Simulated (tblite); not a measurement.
# C4H3FSe (SMILES Fc1ccc[se]1): GFN1-xTB

What is the energy change on altering one bond length of C4H3FSe at GFN1-xTB? The job is set up through a Python script.

The calculation is run with tblite 0.8.0.

24 further runs of the same task are left out: 24 set aside as unsound or not needed.

### 1 Starting point

C4H3FSe has 9 atoms, charge 0, and is taken as a singlet. SMILES: `Fc1ccc[se]1`. The coordinates come from a PBE0-D4/def2-TZVP relaxation.

Bond lengths: F1–C2 1.324 Å, C2–C3 1.350 Å, C3–C4 1.425 Å, C4–C5 1.354 Å, C2–Se6 1.863 Å, C5–Se6 1.859 Å, C3–H7 1.082 Å, C4–H8 1.083 Å, C5–H9 1.079 Å. Some angles: F1–C2–C3 126.1°, F1–C2–Se6 120.5°, C3–C2–Se6 113.5°, C2–C3–C4 113.0°, C3–C4–C5 115.7°, C4–C5–Se6 111.9°, C2–Se6–C5 86.0°, C2–C3–H7 122.5°, C4–C3–H7 124.5°, C3–C4–H8 122.2°.

### 2 Energy and gradient at GFN1-xTB

Input file xtb_job.py:

```python
# GFN1-xTB energy and gradient
import json
import numpy as np
from tblite.interface import Calculator

symbols = ["F", "C", "C", "C", "C", "Se", "H", "H", "H"]
numbers = np.array([9, 6, 6, 6, 6, 34, 1, 1, 1])
positions = np.array([
    [2.178200, 0.634000, -1.397900],
    [1.056800, 0.435300, -0.722500],
    [0.686200, -0.713400, -0.117000],
    [-0.579300, -0.616600, 0.531900],
    [-1.195300, 0.586000, 0.439900],
    [-0.189000, 1.808300, -0.534800],
    [1.300000, -1.604000, -0.133700],
    [-1.019900, -1.450600, 1.064100],
    [-2.149200, 0.874700, 0.852800],
]) / 0.529177210903

calc = Calculator("GFN1-xTB", numbers, positions, charge=0, uhf=0)
calc.set("verbosity", 0)
calc.set("accuracy", 0.1)
calc.add("spin-polarization", 1.0)
sp = calc.singlepoint()

print(f"Energy: {sp.get('energy') * 27.211386:.8f} eV")
eps = np.atleast_2d(sp.get("orbital-energies")) * 27.211386
occ = np.atleast_2d(sp.get("orbital-occupations"))
filled = occ.sum(axis=0) if eps.shape[0] == 1 else occ[0]
homo = np.nonzero(filled > 0.5)[0].max()
print(f"HOMO {eps[0, homo]:.4f} eV")
if homo + 1 < eps.shape[1]:
    print(f"LUMO {eps[0, homo + 1]:.4f} eV, gap {eps[0, homo + 1] - eps[0, homo]:.4f} eV")
mu = sp.get("dipole") * 2.541746
print(f"Dipole moment: {np.linalg.norm(mu):.4f} D, components " + " ".join(f"{c:.4f}" for c in mu))
q = sp.get("charges")
g = sp.get("gradient")
print("atom     charge      dE/dx        dE/dy        dE/dz   (Eh/bohr)")
for i, s in enumerate(symbols):
    print(f"{s:<2}{i + 1:<3} {q[i]:9.4f} {g[i, 0]:12.7f} {g[i, 1]:12.7f} {g[i, 2]:12.7f}")
print(f"gradient norm {np.linalg.norm(g):.6f} Eh/bohr")
out = {k: np.asarray(sp.get(k)).tolist() for k in ("energy", "gradient", "charges", "dipole", "orbital-energies", "orbital-occupations")}
out.update(symbols=symbols, positions=(positions * 0.529177210903).tolist())
json.dump(out, open("results.json", "w"))
```

Command:

```sh
$ python xtb_job.py
```

The log of the run:

```text
Energy: -504.20106751 eV
HOMO -11.2661 eV
LUMO -7.3340 eV, gap 3.9321 eV
Dipole moment: 1.6323 D, components -1.4392 0.4677 0.6117
atom     charge      dE/dx        dE/dy        dE/dz   (Eh/bohr)
F 1     -0.2410    0.0007003    0.0021689   -0.0011442
C 2      0.2267    0.0065293   -0.0035106   -0.0022810
C 3     -0.1101   -0.0022337    0.0004435    0.0010352
C 4     -0.0495    0.0023617    0.0011449   -0.0016794
C 5     -0.0662   -0.0051160   -0.0005986    0.0029806
Se6      0.1136   -0.0010025   -0.0041460    0.0020030
H 7      0.0524    0.0020349    0.0006197   -0.0013090
H 8      0.0367   -0.0013844    0.0009554    0.0004087
H 9      0.0374   -0.0018896    0.0029228   -0.0000139
gradient norm 0.012712 Eh/bohr
```

It took 0.25 s on 1 thread of Intel Xeon at 2.50GHz (Skylake/Cascade Lake), shared host.

### 3 The distorted shape at the same level

Input file script.py:

```python
import json
import numpy as np
from tblite.interface import Calculator
from tblite.interface import symbols_to_numbers

geometry = """
F      2.398491     1.050983    -1.663989
C      1.277091     0.852283    -0.988589
C      0.906491    -0.296417    -0.383089
C     -0.359009    -0.199617     0.265811
C     -0.975009     1.002983     0.173811
Se     0.031291     2.225283    -0.800889
H      1.520291    -1.187017    -0.399789
H     -1.019900    -1.450600     1.064100
H     -1.928909     1.291683     0.586711
"""
lines = [l.split() for l in geometry.strip().splitlines()]
symbols = [l[0] for l in lines]
numbers = np.array(symbols_to_numbers(symbols))
positions = np.array([l[1:4] for l in lines], float) / 0.529177210903

xtb = Calculator("GFN1-xTB", numbers, positions, charge=0, uhf=0)
xtb.set("verbosity", 0)
xtb.set("accuracy", 0.1)
xtb.add("spin-polarization", 1.0)
res = xtb.singlepoint()

print(f"E(total): {res.get('energy') * 27.211386:.8f} eV")
eps = np.atleast_2d(res.get("orbital-energies")) * 27.211386
occ = np.atleast_2d(res.get("orbital-occupations"))
filled = occ.sum(axis=0) if eps.shape[0] == 1 else occ[0]
homo = np.nonzero(filled > 0.5)[0].max()
print("  MO   occupation   energy/eV")
for i in range(max(0, homo - 4), min(eps.shape[1], homo + 5)):
    print(f"{i + 1:4d} {filled[i]:10.4f} {eps[0, i]:12.4f}")
mu = res.get("dipole") * 2.541746
print(f"|mu|: {np.linalg.norm(mu):.4f} D, components " + " ".join(f"{c:.4f}" for c in mu))
q = res.get("charges")
g = res.get("gradient")
print("atom     charge      dE/dx        dE/dy        dE/dz   (Eh/bohr)")
for i, s in enumerate(symbols):
    print(f"{s:<2}{i + 1:<3} {q[i]:9.4f} {g[i, 0]:12.7f} {g[i, 1]:12.7f} {g[i, 2]:12.7f}")
print(f"gradient norm {np.linalg.norm(g):.6f} Eh/bohr")
out = {k: np.asarray(res.get(k)).tolist() for k in ("energy", "gradient", "charges", "dipole", "orbital-energies", "orbital-occupations")}
out.update(symbols=symbols, positions=(positions * 0.529177210903).tolist())
json.dump(out, open("results.json", "w"))
```

Command:

```sh
$ python script.py
```

The log of the run:

```text
E(total): -502.13054338 eV
  MO   occupation   energy/eV
  12     1.0000     -13.6748
  13     1.0000     -13.0427
  14     1.0000     -12.6118
  15     1.0000     -11.6766
  16     1.0000     -11.3308
  17     0.0000      -7.4050
  18     0.0000      -6.8644
  19     0.0000      -5.7984
  20     0.0000      -5.4566
|mu|: 1.5368 D, components -1.2599 0.7817 0.4041
atom     charge      dE/dx        dE/dy        dE/dz   (Eh/bohr)
F 1     -0.2389    0.0011159    0.0024726   -0.0014757
C 2      0.2279    0.0072809   -0.0029125   -0.0028978
C 3     -0.1044    0.0007280    0.0078622   -0.0031824
C 4     -0.0297    0.0328388    0.0527952   -0.0363610
C 5     -0.0635   -0.0013963    0.0126741   -0.0037124
Se6      0.1193   -0.0013533   -0.0035530    0.0019832
H 7      0.0535    0.0018716    0.0004410   -0.0011578
H 8     -0.0029   -0.0389271   -0.0720907    0.0464568
H 9      0.0386   -0.0021586    0.0023113    0.0003471
gradient norm 0.120084 Eh/bohr
```

It took 0.25 s on 1 thread of Intel Xeon at 2.50GHz (Skylake/Cascade Lake), shared host.

### 4 Outcome

At GFN1-xTB:

| quantity | value |
| --- | --- |
| first shape: total energy | -18.52905 Eh |
| first shape: dipole moment | 1.63 D |
| first shape: HOMO energy | -11.27 eV |
| first shape: LUMO energy | -7.33 eV |
| first shape: HOMO–LUMO gap | 3.93 eV |
| first shape: largest force on an atom | 0.399 eV/Å |
| distorted shape: total energy | -18.45296 Eh |
| distorted shape: dipole moment | 1.54 D |
| distorted shape: HOMO energy | -11.33 eV |
| distorted shape: LUMO energy | -7.40 eV |
| distorted shape: HOMO–LUMO gap | 3.93 eV |
| distorted shape: largest force on an atom | 4.843 eV/Å |
| energy change with the C4–H8 bond stretched from 1.083 to 1.625 Å | 2.071 eV |

In words: With the C4–H8 bond stretched from 1.083 to 1.625 Å the energy rises by 2.07 eV (48 kcal/mol). The first shape isn't relaxed at this level, so the change isn't measured from a minimum. The largest force (first shape) is 0.40 eV/Å: the shape isn't a stationary point for this species at this level. Mulliken charges (first shape) run from -0.24 on F1 to +0.23 on C2.
